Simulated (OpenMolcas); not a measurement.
**Au³⁺ among point charges: CASSCF and CASPT2 levels and susceptibility**

Aim: the splitting of the states of Au³⁺ in the field of 5 point charges, its lowest levels with spin-orbit coupling and its magnetic susceptibility.

Program: OpenMolcas 26.06. Level of theory: state-averaged CASSCF and CASPT2, spin-orbit coupling by RASSI with atomic mean-field integrals. These are calculated values, not measurements, unless marked.

### Step 1. The system

* Species: Au³⁺ (gold, Z = 79, 76 electrons)
* Basis: ANO-RCC-VDZP [7s6p4d2f], 59 functions
* Scalar Hamiltonian: DKH2, point nucleus
* Inactive shells: 1s 2s 2p 3s 3p 3d 4s 4p 4d 4f 5s 5p
* Active space: 8 electrons in 5 orbitals (5d)
* Some configurations of this space: 5d8
* Orbitals: optimised for each spin and parity, averaged over all roots

The outer shells:

5d8
```
5d [↑↓][↑↓][↑↓][↑ ][↑ ]
```

The ion sits among 5 point charges of -2 e arranged as a square pyramid (C4v), 1.79 Å from the ion, with the axial distance 1.808 Å.

The work runs as a chain of OpenMolcas steps in one folder; each step below is one input file. Labels, J, g values, rates, χT and fits are worked out afterwards by a script from the matrices that RASSI stores.

### Step 2. One- and two-electron integrals

The input, a.inp:

```
&GATEWAY
Coord
1

Au 0.0 0.0 0.0
Basis=ANO-RCC-VDZP
Group=NoSym
NoMove
AngMom=0.0 0.0 0.0
AMFI
XField
5 Angstrom 0
1.790000 0.000000 0.000000 -2.000000
0.000000 1.790000 0.000000 -2.000000
-1.790000 0.000000 0.000000 -2.000000
0.000000 -1.790000 0.000000 -2.000000
0.000000 0.000000 1.807900 -2.000000
&SEWARD
```

Run with:

```
$ OMP_NUM_THREADS=1 MOLCAS_MEM=1689 MOLCAS_PROJECT=a pymolcas a.inp > a.log
```

Standard output:

```text
Basis set label: AU.ANO-RCC...7S6P4D2F.

      Electronic valence basis set:
      ------------------
      Associated Effective Charge  79.000000 au
      Associated Actual Charge     79.000000 au
      Nuclear Model: Point charge

      Shell  nPrim  nBasis  Cartesian Spherical Contaminant
         s      24       7        X
         p      21       6        X
         d      15       4                 X
         f      11       2                 X
                  Relativistic Douglas-Kroll-Hess integrals:
                    - DKH order of Hamiltonian: 2
                    - DKH order of Properties : 0
                  Atomic mean-field integrals
```

### Step 3. CASSCF: triplets, 10 roots

The input, a.inp:

```
&RASSCF
FileOrb=start.orb
Symmetry=1
Spin=3
nActEl=8 0 0
Inactive=34
Ras2=5
CIRoot=10 10 1
SDav=10
CIMx=300
Iter=120 100
PrWF=0.3
OrbListing=Nothing
MaxOrb=0
>>> COPY $Project.JobIph JOB001
```

Run with:

```
$ OMP_NUM_THREADS=1 MOLCAS_MEM=1689 MOLCAS_PROJECT=a pymolcas a.inp > a.log
```

start.orb holds the contracted functions of the basis, ordered by shell, or the orbitals of the step before.

Standard output, shortened:

```text
[...]
      Number of active orbitals                  5
[...]
      Spin quantum number                      1.0
[...]
      Active orbitals                            5
[...]
      Number of CSFs                            10
      Number of root(s) required                10
[...]
      Convergence after 11 iterations
[...]
      Natural orbitals and occupation numbers for root  1
      sym 1:   1.036096   1.963904   2.000000   1.963904   1.036096
      Natural orbitals and occupation numbers for root  2
      sym 1:   1.969809   1.969809   2.000000   1.030191   1.030191
      Natural orbitals and occupation numbers for root  3
      sym 1:   1.969809   1.030191   2.000000   1.969809   1.030191
::    RASSCF root number  1 Total energy: -19000.60765597
::    RASSCF root number  2 Total energy: -19000.59503894
::    RASSCF root number  3 Total energy: -19000.59503894
[...]
::    RASSCF root number  7 Total energy: -19000.51443134
::    RASSCF root number  8 Total energy: -19000.47207456
::    RASSCF root number  9 Total energy: -19000.42511953
::    RASSCF root number 10 Total energy: -19000.42511953
```

### Step 4. Reference wave functions, singlets, 15 roots

The input, a.inp:

```
&RASSCF
FileOrb=start.orb
Symmetry=1
Spin=1
nActEl=8 0 0
Inactive=34
Ras2=5
CIRoot=15 15 1
SDav=15
CIMx=300
Iter=120 100
PrWF=0.3
OrbListing=Nothing
MaxOrb=0
>>> COPY $Project.JobIph JOB002
```

Standard output, shortened:

```text
[...]
      Number of active orbitals                  5
[...]
      Spin quantum number                      0.0
[...]
      Active orbitals                            5
[...]
      Number of CSFs                            15
      Number of root(s) required                15
[...]
      Convergence after  8 iterations
[...]
      Natural orbitals and occupation numbers for root  1
      sym 1:   1.986350   1.978799   1.994616   1.978799   0.061436
      Natural orbitals and occupation numbers for root  2
      sym 1:   2.000000   1.000000   2.000000   2.000000   1.000000
      Natural orbitals and occupation numbers for root  3
      sym 1:   1.977881   2.000000   1.022120   1.977881   1.022119
::    RASSCF root number  1 Total energy: -19000.61577316
::    RASSCF root number  2 Total energy: -19000.56703758
::    RASSCF root number  3 Total energy: -19000.54079171
[...]
::    RASSCF root number 12 Total energy: -19000.38874323
::    RASSCF root number 13 Total energy: -19000.38874323
::    RASSCF root number 14 Total energy: -19000.36920103
::    RASSCF root number 15 Total energy: -19000.29072524
```

### Step 5. State interaction with spin-orbit coupling

The input, a.inp:

```
&RASSI
NrOfJobIphs=2 10 15
1 2 3 4 5 6 7 8 9 10
1 2 3 4 5 6 7 8 9 10 11 12 13 14 15
IphNames
JOB001
JOB002
EJob
SpinOrbit
DIPRint=1.0
SOCoupling=1000.0
Subsets=2
Property=9
'ANGMOM' 1 'ANGMOM' 2 'ANGMOM' 3 'MLTPL  1' 1 'MLTPL  1' 2 'MLTPL  1' 3
'AMFI' 1 'AMFI' 2 'AMFI' 3
SOProperty=3
'ANGMOM' 1 'ANGMOM' 2 'ANGMOM' 3
```

Standard output:

```text
SPIN-FREE ENERGIES:
  (Shifted by EMIN (a.u.) =     -19000.6157731570)

 SF State       Relative EMIN(au)   Rel lowest level(eV)    D:o, cm**(-1)      L_eff

    11             0.0000000000        0.0000000000              0.0000         3.2
     1             0.0081171834        0.2208798124           1781.5158         1.9
     3             0.0207342218        0.5642069186           4550.6357         2.8
     2             0.0207342218        0.5642069186           4550.6357         2.8
     4             0.0342579302        0.9322057702           7518.7466         2.8
    12             0.0487355744        1.3261625387          10696.2222         4.0
    13             0.0749814517        2.0403492439          16456.5265         2.5
    14             0.0831051531        2.2614064214          18239.4729         2.8
    15             0.0831051540        2.2614064443          18239.4730         2.8
     5             0.0851794030        2.3178496345          18694.7181         2.7
     6             0.0851794030        2.3178496345          18694.7181         2.7
     7             0.1013418183        2.7576513599          22241.9582         2.8
    16             0.1129804299        3.0743541173          24796.3382         3.1
    17             0.1366113686        3.7173847157          29982.7298         2.3
     8             0.1436985955        3.9102379856          31538.1963         2.2
    18             0.1489116442        4.0520922665          32682.3282         3.5
    19             0.1489116458        4.0520923116          32682.3286         3.5
    10             0.1906536246        5.1879494180          41843.6340         1.4
     9             0.1906536246        5.1879494180          41843.6340         1.4
    20             0.1999954039        5.4421521826          43893.9175         3.3
    21             0.2028967232        5.5211011028          44530.6835         3.5
    22             0.2270299267        6.1777990243          49827.3095         3.4
    23             0.2270299286        6.1777990755          49827.3099         3.4
    24             0.2465721237        6.7095692946          54116.3259         3.2
    25             0.3250479210        8.8450045275          71339.7726         1.0
     Dipole printing threshold changed to   1.00000000E+00

++ Dipole transition strengths (spin-free states):
   -----------------------------------------------
     for osc. strength at least  1.00000000E+00

  ( Max oscillator strength is only    1.4966987114407287E-003 )
--
Eigenvalues of complex Hamiltonian:
   -----------------------------------
  (Shifted by EMIN (a.u.) =     -19000.6157731570)

 SO State       Relative EMIN(au)   Rel lowest level(eV)    D:o, cm**(-1)     J-value

     1            -0.0416397301        0.0000000000              0.0000         1.9
     2            -0.0231852576        0.5021717802           4050.2886         2.3
     3            -0.0185758197        0.6276009745           5061.9432         1.5
     4            -0.0138484349        0.7562396671           6099.4843         2.9
     5            -0.0138484347        0.7562396732           6099.4843         2.9
     6            -0.0008251277        1.1106219096           8957.7698         3.1
     7             0.0052163861        1.2750198756          10283.7288         2.4
     8             0.0052163862        1.2750198786          10283.7289         2.4
     9             0.0146063572        1.5305340058          12344.5893         2.2
    10             0.0375949936        2.1560866721          17390.0118         1.4
    11             0.0375949938        2.1560866754          17390.0118         1.4
    12             0.0383270019        2.1760056302          17550.6690         2.1
    13             0.0545461422        2.6173509219          21110.3589         1.3
    14             0.0556839880        2.6483132837          21360.0871         1.7
    15             0.0648660785        2.8981706941          23375.3231         2.1
    16             0.0648660788        2.8981707022          23375.3231         2.1
    17             0.0686302409        3.0005987721          24201.4612         2.6
    18             0.0702084654        3.0435444499          24547.8415         2.4
    19             0.0721488735        3.0963456432          24973.7118         2.2
    20             0.0816428270        3.3546892798          27057.3938         2.7
    21             0.0816428271        3.3546892819          27057.3938         2.7
    22             0.0854120558        3.4572552181          27884.6439         1.7
    23             0.0915905738        3.6253812578          29240.6718         2.4
    24             0.1223313110        4.4618793324          35987.4838         2.2
    25             0.1223313112        4.4618793390          35987.4839         2.2
    26             0.1325257632        4.7392845100          38224.9074         2.2
    27             0.1354619486        4.8191821850          38869.3257         1.4
    28             0.1363479543        4.8432916277          39063.7814         1.6
    29             0.1393485076        4.9249408419          39722.3267         2.5
    30             0.1393485075        4.9249408399          39722.3267         2.5
    31             0.1518060127        5.2639268258          42456.4331         2.0
    32             0.1728575941        5.8367695377          47076.7212         2.4
    33             0.1728575949        5.8367695607          47076.7213         2.4
    34             0.1754502248        5.9073186140          47645.7378         2.1
    35             0.1871369182        6.2253297411          50210.6706         2.5
    36             0.1928729605        6.3814154023          51469.5863         1.2
    37             0.1974169470        6.5050635759          52466.8761         1.4
    38             0.1974169470        6.5050635753          52466.8761         1.4
    39             0.2036566150        6.6748535926          53836.3249         1.4
    40             0.2195357449        7.1069467284          57321.3911         2.1
    41             0.2206627953        7.1376153324          57568.7501         2.0
Weights of the five most important spin-orbit-free states for each spin-orbit state.

 SO State  Total energy (au)           Spin-free states, spin, and weights
 -------------------------------------------------------------------------------------------------------
    1        -0.041640      11 0.0  0.5016    1 1.0  0.3798    3 1.0  0.0369    2 1.0  0.0369   16 0.0  0.0168
    2        -0.023185       2 1.0  0.3370    3 1.0  0.3370    1 1.0  0.2498   16 0.0  0.0420   11 0.0  0.0168
    3        -0.018576       3 1.0  0.3922    2 1.0  0.3922   12 0.0  0.1255    6 1.0  0.0449    5 1.0  0.0449
    4        -0.013848       1 1.0  0.4852    2 1.0  0.2831    3 1.0  0.0635    4 1.0  0.0610   15 0.0  0.0340
    5        -0.013848       1 1.0  0.4852    3 1.0  0.2831    2 1.0  0.0635    4 1.0  0.0610   14 0.0  0.0340
    6        -0.000825       4 1.0  0.4909    2 1.0  0.2032    3 1.0  0.2032    5 1.0  0.0387    6 1.0  0.0387
    7         0.005216       4 1.0  0.4446    1 1.0  0.2220    3 1.0  0.1440   14 0.0  0.0658    7 1.0  0.0597
    8         0.005216       4 1.0  0.4446    1 1.0  0.2220    2 1.0  0.1440   15 0.0  0.0658    7 1.0  0.0597
    9         0.014606       2 1.0  0.3051    3 1.0  0.3051   13 0.0  0.2139    6 1.0  0.0581    5 1.0  0.0581
   10         0.037595       3 1.0  0.3394    4 1.0  0.2538    1 1.0  0.2074   14 0.0  0.0860    2 1.0  0.0707
   11         0.037595       2 1.0  0.3394    4 1.0  0.2538    1 1.0  0.2074   15 0.0  0.0860    3 1.0  0.0707
   12         0.038327      11 0.0  0.4207    1 1.0  0.2045    5 1.0  0.1242    6 1.0  0.1242    3 1.0  0.0572
```

These steps: 5.7 s of run time, 1 thread, shared host.

States without spin-orbit coupling:

```
  state  degeneracy  E (cm-1)  free-ion L (%)
singlet           1         0          G (61)
triplet           1      1782          P (57)
triplet           2      4551          F (92)
triplet           1      7519         F (100)
singlet           1     10696         G (100)
singlet           1     16457          D (72)
singlet           2     18239          D (57)
triplet           2     18695          F (90)
triplet           1     22242         F (100)
singlet           1     24796          G (52)
singlet           1     29983          D (84)
triplet           1     31538          F (57)
singlet           2     32682          G (75)
triplet           2     41844          P (81)
singlet           1     43894          G (72)
singlet           1     44531          G (84)
singlet           2     49827          G (83)
singlet           1     54116          G (82)
singlet           1     71340          S (74)
```

With spin-orbit coupling:

```tsv
E (cm-1)	Degeneracy	2S+1	g
0.0	1	1	
4050	1	3	
5062	1	3	
6099	2	3	0.00 0.00 1.49
8958	1	3	
10284	2	3	0.00 0.00 3.75
12345	1	3	
17390	2	3	0.00 0.00 1.99
17551	1	3	
21110	1	3	
21360	1	1	
23375	2	3	0.00 0.00 1.79
24201	1	3	
24548	1	3	
24974	1	3	
27057	2	3	0.00 0.00 0.31
27885	1	3	
29241	1	3	
35987	2	3	0.00 0.00 1.23
38225	1	1	
38869	1	3	
39064	1	3	
39722	2	3	0.00 0.00 1.07
42456	1	3
```

Principal g values are given for doublets only; a zero marks a field direction without first-order Zeeman splitting.

Powder χT (cm³ K/mol): 0.00 at 2 K, 0.00 at 5 K, 0.00 at 10 K, 0.01 at 20 K, 0.02 at 50 K, 0.03 at 100 K, 0.05 at 150 K, 0.06 at 200 K, 0.08 at 250 K, 0.09 at 300 K.

Orbitals of the lowest block (energies include the constant potential of the surroundings):

```csv
shell,space,energy (hartree),mean occupation,⟨r²⟩ (bohr²)
1s,inactive,-2974.5371,2.000,0.000362
2s,inactive,-529.6551,2.000,0.00591
2p,inactive,-460.1689,6.000,0.00497
3s,inactive,-126.4526,2.000,0.0385
3p,inactive,-105.8226,6.000,0.0394
3d,inactive,-82.6086,10.000,0.0330
4s,inactive,-27.6748,2.000,0.187
4p,inactive,-20.7519,6.000,0.212
4d,inactive,-12.0363,10.000,0.242
4f,inactive,-2.3760,14.000,0.295
5s,inactive,-3.2286,2.000,0.988
5p,inactive,-1.2623,6.000,1.28
5d,RAS2,,8.000,3.01
```

[end of part 1 of 2]

Of two timed runs behind this, the shorter took 5.3 s of wall time and the longer 5.7 s, on one thread (processor not recorded).
